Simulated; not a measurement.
# VGe: the cost of one run

Computed with an electronic-structure code (DFT PBE, scalar-relativistic, plane waves, PAW, unless a step's input says otherwise).

1 further run of the same task is left out (set aside as unsound or not needed).

## (1) Starting point

Symmetry: P4/mmm, No. 123, tetragonal system. The conventional cell has a = 2.752 Å, b = 2.752 Å, c = 3.667 Å, α = 90.00°, β = 90.00°, γ = 90.00°. V (site symmetry 4/mmm) has 8 Ir at 2.67 Å and 4 V at 2.75 Å as nearest neighbours. Around Ir (site symmetry 4/mmm) lie 8 V at 2.67 Å and 4 Ir at 2.75 Å.

Structure file:

```xyz
2
Lattice="2.7522 0.0000 0.0000 0.0000 2.7522 0.0000 0.0000 0.0000 3.6674" Properties=species:S:1:pos:R:3 pbc="T T T"
V     1.3761    1.3761    1.8337
Ir    0.0000    0.0000    0.0000
```

It is the result of an earlier relaxation at this level (volume 13.89 Å³/atom; gap on the mesh: none (metal)).

## (2) Ir → Ge: the starting cell

VGe starts from the relaxed positions of VIr, with all lengths scaled by 0.951, a guess from tabulated radii. Atoms that may carry a moment start with parallel spins.

## (3) Quick check of gap, pressure and forces (VGe)

The input, input.yaml:

```yaml
crystal:
  lattice:
    - [2.6169850828, 0.0, 0.0]
    - [0.0, 2.6169850828, 0.0]
    - [0.0, 0.0, 3.487171812]
  atoms:
    - { symbol: V, position: [0.5, 0.5, 0.5], spin: 2.0 }
    - { symbol: Ge, position: [0.0, 0.0, 0.0] }
basis:
  ecutwfc: 420
kpoints:
  mp_grid: { grid: [8, 8, 6] }
hamiltonian:
  xc: pbe
scf:
  occupations: { method: gaussian, width: 0.1 }
  lower_state_search: "off"
output:
  forces: true
  stress: true
  eigenvalues: true
  populations: true
magnetization:
  spin_polarized: true
```

Run with:

```
$ dft run input.yaml --threads 1 --pin off --max-ram 1331MiB --backend cpu --events-out ev --progress --plain --runs-dir out
```

What time and memory should one allow on 1 thread of an x86-64 CPU, shared host?

About 3.3 s, with a peak of 0.38 GiB.
